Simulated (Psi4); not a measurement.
# GaH2ClO (SMILES [OH][GaH][Cl]): MP2/def2-SVPD, part 2 of 2

Psi4 1.11. The steps go on from the part before.

## 3. The triplet at the same level

Contents of job.inp:

```
memory 2.2 GB

molecule {
  0 3
  O     -2.17772039     0.97509868    -0.93900491
  Ga     0.88817128     0.39325201     0.27627796
  Cl     1.75272098    -3.50846552     0.95355580
  H     -3.16018900    -0.53252482    -1.17597657
  H      2.79150343     2.53336684     0.80672408
  units bohr
  symmetry c1
}

set {
  reference uhf
  puream true
  e_convergence 1e-09
  d_convergence 1e-06
  scf_type pk
  num_frozen_docc 15
  mp2_type conv
  maxiter 150
  guess sap
  orbital_optimizer_package ooo
}

energy_value, wavefunction = energy("mp2/def2-SVPD", return_wfn=True)
```

Launch:

```bash
psi4 -i job.inp -o job.out -n 1
```

job.out:

```text
Psi4 1.11 release

   => Loading Basis Set <=

    Name: DEF2-SVPD
    Role: ORBITAL
    Keyword: BASIS

         ---------------------------------------------------------
                                   SCF
                              UHF Reference
                        1 Threads,   2098 MiB Core
         ---------------------------------------------------------

  ==> Geometry <==

    Molecular point group: c1
    Full point group: C1

    Geometry (in Bohr), charge = 0, multiplicity = 3:

       Center              X                  Y                   Z               Mass
    ------------   -----------------  -----------------  -----------------  -----------------
         O           -2.893887412469     1.614685084380    -1.242486527975    15.994914619570
         GA           0.172004257531     1.032838414380    -0.027203657975    68.925573500000
         CL           1.036553957531    -2.868879115620     0.650074182025    34.968852682000
         H           -3.876356022469     0.107061584380    -1.479458187975     1.007825032230
         H            2.075336407531     3.172953244380     0.503242462025     1.007825032230

  Running in c1 symmetry.

  Rotational constants: A =      0.51299  B =      0.11340  C =      0.09287 [cm^-1]
  Rotational constants: A =  15379.12723  B =   3399.55593  C =   2784.12511 [MHz]
  Nuclear repulsion =  255.054728156434265

  Charge       = 0
  Multiplicity = 3
  Electrons    = 58
  Nalpha       = 30
  Nbeta        = 28

  ==> Algorithm <==

  SCF Algorithm Type is PK.
  DIIS enabled.
  MOM disabled.
  Fractional occupation disabled.
  Guess Type is SAP.
  Energy threshold   = 1.00e-09
  Density threshold  = 1.00e-06
  Integral threshold = 1.00e-12

  ==> Primary Basis <==

  Basis Set: DEF2-SVPD
    Blend: DEF2-SVPD
    Number of shells: 42
    Number of basis functions: 104
    Number of Cartesian functions: 112
    Spherical Harmonics?: true
    Max angular momentum: 2

  ==> Integral Setup <==

  Using in-core PK algorithm.
   Calculation information:
      Number of atoms:                   5
      Number of AO shells:              42
      Number of primitives:             80
      Number of atomic orbitals:       112
      Number of basis functions:       104

      Integral cutoff                 1.00e-12
      Number of threads:                 1

  Performing in-core PK
  Using 29817060 doubles for integral storage.
  We computed 382360 shell quartets total.
  Whereas there are 408156 unique shell quartets.

  ==> DiskJK: Disk-Based J/K Matrices <==

    J tasked:                  Yes
    K tasked:                  Yes
    wK tasked:                  No
    Memory [MiB]:             1573
    Schwarz Cutoff:          1E-12

  Minimum eigenvalue in the overlap matrix is 4.6229488884E-04.
  Reciprocal condition number of the overlap matrix is 7.1039377460E-05.
    Using symmetric orthogonalization.

  ==> Pre-Iterations <==

  ==> SAP guess <==

   => Molecular Quadrature <=

    Radial Scheme          =       TREUTLER
    Pruning Scheme         =           NONE
    Nuclear Scheme         =       TREUTLER

    Blocking Scheme        =         OCTREE
    BS radius alpha        =              1
    Pruning alpha          =              1
    Radial Points          =             75
    Spherical Points       =            302
    Total Points           =         109735
    Total Blocks           =            880
    Max Points             =            256
    Max Functions          =            102
    Weights Tolerance      =       1.00E-15

   -------------------------------------------------------
    Irrep   Nso     Nmo     Nalpha   Nbeta   Ndocc  Nsocc
   -------------------------------------------------------
     A        104     104      30      28      28       2
   -------------------------------------------------------
    Total     104     104      30      28      28       2
   -------------------------------------------------------

  ==> Iterations <==

                        Total Energy        Delta E     RMS |[F,P]|

   @UHF iter   1: -2457.34806531936283   -2.45735e+03   1.20148e-02 ADIIS+DIIS
   @UHF iter   2: -2457.34806531936283    0.00000e+00   1.68808e-02 EDIIS+DIIS
   @UHF iter   3: -2458.07337303473514   -7.25308e-01   3.31394e-03 EDIIS+DIIS
   @UHF iter   4: -2458.14467859044134   -7.13056e-02   7.63437e-04 EDIIS+DIIS
   @UHF iter   5: -2458.15225984186782   -7.58125e-03   2.94023e-04 EDIIS+DIIS
   @UHF iter   6: -2458.15445192231664   -2.19208e-03   1.54337e-04 EDIIS+DIIS
   @UHF iter   7: -2458.15539135677591   -9.39434e-04   9.26370e-05 DIIS
   @UHF iter   8: -2458.15598226215207   -5.90905e-04   4.99717e-05 DIIS
   @UHF iter   9: -2458.15620195188876   -2.19690e-04   2.34839e-05 DIIS
   @UHF iter  10: -2458.15624612832607   -4.41764e-05   1.03603e-05 DIIS
   @UHF iter  11: -2458.15625259747139   -6.46915e-06   5.04559e-06 DIIS
   @UHF iter  12: -2458.15625392249376   -1.32502e-06   2.75400e-06 DIIS
   @UHF iter  13: -2458.15625447410184   -5.51608e-07   2.43112e-06 DIIS
   @UHF iter  14: -2458.15625472360989   -2.49508e-07   2.61979e-06 DIIS
   @UHF iter  15: -2458.15625472360989    0.00000e+00   2.41757e-06 DIIS
   @UHF iter  16: -2458.15625472360989    0.00000e+00   2.30831e-06 DIIS
   @UHF iter  17: -2458.15625472360989    0.00000e+00   1.95361e-06 DIIS
   @UHF iter  18: -2458.15625472360989    0.00000e+00   8.13344e-07 Converged
  Energy and wave function converged.

  ==> Post-Iterations <==

   @Spin Contamination Metric:   1.415183286E-02
   @S^2 Expected:                2.000000000E+00
   @S^2 Observed:                2.014151833E+00
   @S   Expected:                1.000000000E+00
   @S   Observed:                1.000000000E+00

    Orbital Energies [Eh]
    ---------------------

    Alpha Occupied:

       1A   -378.809393     2A   -104.953126     3A    -48.178016
       4A    -42.518482     5A    -42.517765     6A    -42.515293
       7A    -20.539999     8A    -10.717399     9A     -8.206940
      10A     -8.185055    11A     -8.181663    12A     -6.422745
      13A     -4.518372    14A     -4.517824    15A     -4.510539
      16A     -1.306784    17A     -1.282052    18A     -1.229084
      19A     -1.226951    20A     -1.222357    21A     -1.217338
      22A     -1.197901    23A     -0.696096    24A     -0.679235
      25A     -0.650179    26A     -0.610101    27A     -0.530693
      28A     -0.497039    29A     -0.481899    30A     -0.153848

    Alpha Virtual:

      31A      0.026618    32A      0.065844    33A      0.083379
      34A      0.095073    35A      0.113960    36A      0.120368
      37A      0.132109    38A      0.136672    39A      0.166086
      40A      0.174436    41A      0.174594    42A      0.196750
      43A      0.232253    44A      0.245516    45A      0.261700
      46A      0.264077    47A      0.291013    48A      0.293705
      49A      0.324640    50A      0.338725    51A      0.341652
      52A      0.347387    53A      0.363124    54A      0.388431
      55A      0.415718    56A      0.449534    57A      0.464572
      58A      0.478037    59A      0.485555    60A      0.533712
      61A      0.557499    62A      0.635722    63A      0.644282
      64A      0.653639    65A      0.657761    66A      0.677068
      67A      0.792845    68A      0.806724    69A      0.809353
      70A      0.836008    71A      0.875172    72A      0.903366
      73A      0.941462    74A      0.975068    75A      1.075419
      76A      1.087780    77A      1.105780    78A      1.112573
      79A      1.163422    80A      1.228644    81A      1.292085
      82A      1.334275    83A      1.353509    84A      1.526078
      85A      1.585066    86A      1.746500    87A      1.947599
      88A      1.970976    89A      2.016374    90A      2.066557
      91A      2.081533    92A      2.223050    93A      2.262954
      94A      2.465456    95A      2.510425    96A      2.552945
      97A      2.599283    98A      2.716322    99A      2.854620
     100A      3.225858   101A      3.357058   102A      3.427794
     103A      3.579083   104A      4.311080

    Beta Occupied:

       1A   -378.808212     2A   -104.939375     3A    -48.176304
       4A    -42.517767     5A    -42.516605     6A    -42.514605
       7A    -20.536175     8A    -10.702030     9A     -8.174963
      10A     -8.173801    11A     -8.157299    12A     -6.418404
      13A     -4.515798    14A     -4.513376    15A     -4.510648
      16A     -1.297085    17A     -1.239102    18A     -1.225581
      19A     -1.223006    20A     -1.221022    21A     -1.198911
      22A     -1.118493    23A     -0.669714    24A     -0.633371
      25A     -0.579295    26A     -0.506052    27A     -0.483392
      28A     -0.460003

    Beta Virtual:

      29A     -0.136231    30A      0.050938    31A      0.081990
      32A      0.096059    33A      0.096684    34A      0.115060
      35A      0.128288    36A      0.140397    37A      0.141845
      38A      0.156871    39A      0.177654    40A      0.186937
      41A      0.204106    42A      0.216001    43A      0.249335
      44A      0.257797    45A      0.270279    46A      0.276473
      47A      0.307427    48A      0.320127    49A      0.342126
      50A      0.348117    51A      0.361680    52A      0.368419
      53A      0.384290    54A      0.399191    55A      0.422666
      56A      0.461430    57A      0.471887    58A      0.483806
      59A      0.503614    60A      0.543019    61A      0.575701
      62A      0.645485    63A      0.660603    64A      0.666202
      65A      0.669797    66A      0.682967    67A      0.803365
      68A      0.817069    69A      0.819148    70A      0.847417
      71A      0.881146    72A      0.923515    73A      0.960660
      74A      0.982664    75A      1.128465    76A      1.152087
      77A      1.163324    78A      1.186074    79A      1.246549
      80A      1.251362    81A      1.313285    82A      1.346212
      83A      1.372064    84A      1.527019    85A      1.608479
      86A      1.751751    87A      1.950967    88A      1.986350
      89A      2.026852    90A      2.069965    91A      2.096459
      92A      2.234226    93A      2.271359    94A      2.471262
      95A      2.517471    96A      2.558502    97A      2.604290
      98A      2.717960    99A      2.862922   100A      3.231332
     101A      3.363188   102A      3.428355   103A      3.584078
     104A      4.313637

    Final Occupation by Irrep:
              A
    DOCC [    28 ]
    SOCC [     2 ]
    NA   [    30 ]
    NB   [    28 ]

  @UHF Final Energy: -2458.15625472361626

   => Energetics <=

    Nuclear Repulsion Energy =            255.0547281564342654
    One-Electron Energy =               -3931.1174091758157374
    Two-Electron Energy =                1217.9064262957654137
    Total Energy =                      -2458.1562547236162573

  UHF NO Occupations:
  HONO-2 :   28  A 1.9964632
  HONO-1 :   29  A 1.0000000
  HONO-0 :   30  A 1.0000000
  LUNO+0 :   31  A 0.0035368
  LUNO+1 :   32  A 0.0020797
  LUNO+2 :   33  A 0.0005425
  LUNO+3 :   34  A 0.0004885

Computation Completed

Properties will be evaluated at   0.000000,   0.000000,   0.000000 [a0]

Properties computed using the SCF density matrix

 Multipole Moments:

 ------------------------------------------------------------------------------------
     Multipole            Electronic (a.u.)      Nuclear  (a.u.)        Total (a.u.)
 ------------------------------------------------------------------------------------

 L = 1.  Multiply by 2.5417464519 to convert [e a0] to [Debye]
 Dipole X            :          2.5390017           -1.9985697            0.5404320
 Dipole Y            :         -0.7120454           -0.5554586           -1.2675040
 Dipole Z            :          1.0108095           -0.7081603            0.3026493
 Magnitude           :                                                    1.4107551

 ------------------------------------------------------------------------------------

	total time  =          5 seconds =       0.08 minutes
 MINTS: Wrapper to libmints.

   Calculation information:
      Number of threads:                 1
      Number of atoms:                   5
      Number of AO shells:              42
      Number of SO shells:              42
      Number of primitives:             80
      Number of atomic orbitals:       112
      Number of basis functions:       104

      Number of irreps:                  1
      Integral cutoff                 1.00e-12
      Number of functions per irrep: [ 104 ]

 OEINTS: Overlap, kinetic, potential, dipole, and quadrupole integrals
         stored in file 35.

      Computing two-electron integrals...done
      Computed 13887756 non-zero two-electron integrals.
        Stored in file 33.

  Module OCC Options:
  ----------------------------------------------------------------------------
  ACTIVE                        => (empty)
  BASIS_RELATIVISTIC            => (empty)
  BENCH                         => (empty)
  CACHELEVEL                    => (empty)
  CCL_ENERGY                    => (empty)
  CC_MAXITER                    => (empty)
  CC_TYPE                       => (empty)
  CEPA_OS_SCALE                 => (empty)
  CEPA_SOS_SCALE                => (empty)
  CEPA_SS_SCALE                 => (empty)
  CEPA_TYPE                     => (empty)
  CI_TYPE                       => (empty)
  CUBEPROP_BASIS_FUNCTIONS      => (empty)
  CUBEPROP_FILEPATH             => (empty)
  CUBEPROP_ISOCONTOUR_THRESHOLD => (empty)
  CUBEPROP_ORBITALS             => (empty)
  CUBEPROP_TASKS                => (empty)
  CUBIC_BASIS_TOLERANCE         => (empty)
  CUBIC_BLOCK_MAX_POINTS        => (empty)
  CUBIC_GRID_OVERAGE            => (empty)
  CUBIC_GRID_SPACING            => (empty)
  CUTOFF                        => (empty)
  DDX                           => (empty)
  DEBUG                         => (empty)
  DERTYPE                       => (empty)
  DF_BASIS_CC                   => (empty)
  DIE_IF_NOT_CONVERGED          => (empty)
  DIIS_MAX_VECS                 => (empty)
  DIIS_MIN_VECS                 => (empty)
  DKH_ORDER                     => (empty)
  DOCC                          => (empty)
  DO_DIIS                       => (empty)
  DO_LEVEL_SHIFT                => (empty)
  DO_SCS                        => (empty)
  DO_SOS                        => (empty)
  E3_SCALE                      => (empty)
  EA_POLES                      => (empty)
  EKT_EA                        => (empty)
  EKT_IP                        => (empty)
  EP_EA_POLES                   => (empty)
  EP_IP_POLES                   => (empty)
  EP_MAXITER                    => (empty)
  EXTERNAL_POTENTIAL_SYMMETRY   => (empty)
  E_CONVERGENCE                 => 1e-09           !
  FREEZE_CORE                   => (empty)
  FREEZE_CORE_POLICY            => (empty)
  FROZEN_DOCC                   => (empty)
  FROZEN_UOCC                   => (empty)
  INTEGRAL_PACKAGE              => (empty)
  IP_POLES                      => (empty)
  LEVEL_SHIFT                   => (empty)
  LITERAL_CFOUR                 => (empty)
  LS_THC_BASIS_TOLERANCE        => (empty)
  LS_THC_DF                     => (empty)
  LS_THC_PRUNING_SCHEME         => (empty)
  LS_THC_RADIAL_POINTS          => (empty)
  LS_THC_SPHERICAL_POINTS       => (empty)
  LS_THC_S_EPSILON              => (empty)
  LS_THC_WEIGHTS_TOLERANCE      => (empty)
  MAT_NUM_COLUMN_PRINT          => (empty)
  MAX_MOGRAD_CONVERGENCE        => (empty)
  MAX_RADIAL_MOMENT             => (empty)
  MBIS_D_CONVERGENCE            => (empty)
  MBIS_MAXITER                  => (empty)
  MBIS_PRUNING_SCHEME           => (empty)
  MBIS_RADIAL_POINTS            => (empty)
  MBIS_SPHERICAL_POINTS         => (empty)
  MOGRAD_DAMPING                => (empty)
  MOLDEN_WITH_VIRTUAL           => (empty)
  MO_MAXITER                    => (empty)
  MO_READ                       => (empty)
  MO_STEP_MAX                   => (empty)
  MO_WRITE                      => (empty)
  MP2_OS_SCALE                  => (empty)
  MP2_SOS_SCALE                 => (empty)
  MP2_SOS_SCALE2                => (empty)
  MP2_SS_SCALE                  => (empty)
  MP2_TYPE                      => CONV            !
  MP_TYPE                       => (empty)
  NAT_ORBS                      => (empty)
  NUM_FROZEN_DOCC               => 15              !
  NUM_FROZEN_UOCC               => (empty)
  NUM_GPUS                      => (empty)
  OCC_ORBS_PRINT                => (empty)
  OEPROP                        => (empty)
  OPT_METHOD                    => (empty)
  ORBITAL_OPTIMIZER_PACKAGE     => OOO             !
  ORB_OPT                       => FALSE           !
  ORB_RESP_SOLVER               => (empty)
  ORTH_TYPE                     => (empty)
  OS_SCALE                      => (empty)
  PARENT_SYMMETRY               => (empty)
  PCG_BETA_TYPE                 => (empty)
  PCG_CONVERGENCE               => (empty)
  PCG_MAXITER                   => (empty)
  PCM                           => (empty)
  PE                            => (empty)
  PRINT                         => (empty)
  PRINT_NOONS                   => (empty)
  PROPERTIES                    => (empty)
  PROPERTIES_ORIGIN             => (empty)
  PUREAM                        => TRUE            !
  QC_MODULE                     => (empty)
  RAS1                          => (empty)
  RAS2                          => (empty)
  RAS3                          => (empty)
  RAS4                          => (empty)
  RELATIVISTIC                  => (empty)
  RELAXED                       => (empty)
  REMP_A                        => (empty)
  RESTRICTED_DOCC               => (empty)
  RESTRICTED_UOCC               => (empty)
  RMS_MOGRAD_CONVERGENCE        => (empty)
  R_CONVERGENCE                 => (empty)
  SCF_TYPE                      => PK              !
  SCREENING                     => (empty)
  SCS_TYPE                      => (empty)
  SOCC                          => (empty)
  SOS_TYPE                      => (empty)
  SPIN_SCALE_TYPE               => NONE            !
  SS_SCALE                      => (empty)
  SYMMETRIZE                    => (empty)
  TPDM_ABCD_TYPE                => (empty)
  WFN                           => (empty)
  WFN_TYPE                      => OMP2            !
  WRITER_FILE_LABEL             => (empty)
  ZORA_BASIS_TOLERANCE          => (empty)
  ZORA_NR_DEBUG                 => (empty)
  ZORA_PRUNING_SCHEME           => (empty)
  ZORA_RADIAL_POINTS            => (empty)
  ZORA_SPHERICAL_POINTS         => (empty)

 ==============================================================================
 ==============================================================================
 ==============================================================================

                             MP2

 ==============================================================================
 ==============================================================================
 ==============================================================================

	MO spaces per irreps...

	IRREP   FC   AOCC  BOCC  AVIR    BVIR  FV
	==========================================
	   A    15    15    13    74     76     0
	==========================================

	Computing MP2 energy using SCF MOs (Canonical MP2)...
	==============================================================================
	Nuclear Repulsion Energy (a.u.)    :   255.05472815643427
	SCF Energy (a.u.)                  : -2458.15625472361626
	REF Energy (a.u.)                  : -2458.15625472361626
	Alpha-Alpha Contribution (a.u.)    :    -0.09113130667147
	Alpha-Beta Contribution (a.u.)     :    -0.39033297922421
	Beta-Beta Contribution (a.u.)      :    -0.06985728820313
	Scaled_SS Correlation Energy (a.u.):    -0.05366286495820
	Scaled_OS Correlation Energy (a.u.):    -0.46839957506905
	SCS-MP2 Total Energy (a.u.)        : -2458.67831716364344
	SOS-MP2 Total Energy (a.u.)        : -2458.62465429868553
	SCSN-MP2 Total Energy (a.u.)       : -2458.43959465059561
	SCS-MP2-VDW Total Energy (a.u.)    : -2458.73637523446041
	SOS-PI-MP2 Total Energy (a.u.)     : -2458.70272089453010
	MP2 Correlation Energy (a.u.)      :    -0.55132157409881
	MP2 Total Energy (a.u.)            : -2458.70757629771515
	==============================================================================

	total time  =          5 seconds =       0.08 minutes

    Psi4 run time: 0:00:11.02
```

Run time: 13 s. Hardware: 1 thread of Intel Xeon Platinum 8259CL at 2.50GHz (Skylake/Cascade Lake), shared host; peak memory 0.65 GiB.

## 4. Results

The summary covers parts 1 to 2.

Level: MP2/def2-SVPD, 15 core orbitals frozen.

| quantity | value |
| --- | --- |
| singlet: total energy | -2458.98758 Eh |
| singlet: HOMO energy (Hartree–Fock orbitals) | -12.44 eV |
| singlet: LUMO energy (Hartree–Fock orbitals) | 1.35 eV |
| singlet: HOMO–LUMO gap (Hartree–Fock orbitals) | 13.79 eV |
| singlet: correlation energy (15 core orbitals frozen) | -562.3 mEh |
| triplet: total energy | -2458.70758 Eh |
| triplet: HOMO energy (Hartree–Fock orbitals) (highest over α and β) | -4.19 eV |
| triplet: LUMO energy (Hartree–Fock orbitals) (lowest over α and β) | -3.71 eV |
| triplet: correlation energy (15 core orbitals frozen) | -551.3 mEh |
| triplet: ⟨S²⟩ of the reference determinant | 2.014 |
| vertical energy of the triplet above the singlet | 7.619 eV |

In words: At this shape the triplet lies 7.62 eV (735 kJ/mol) above the singlet. With no_com the log's rotational constants are taken about the origin, not the centre of mass, so they aren't the molecule's.
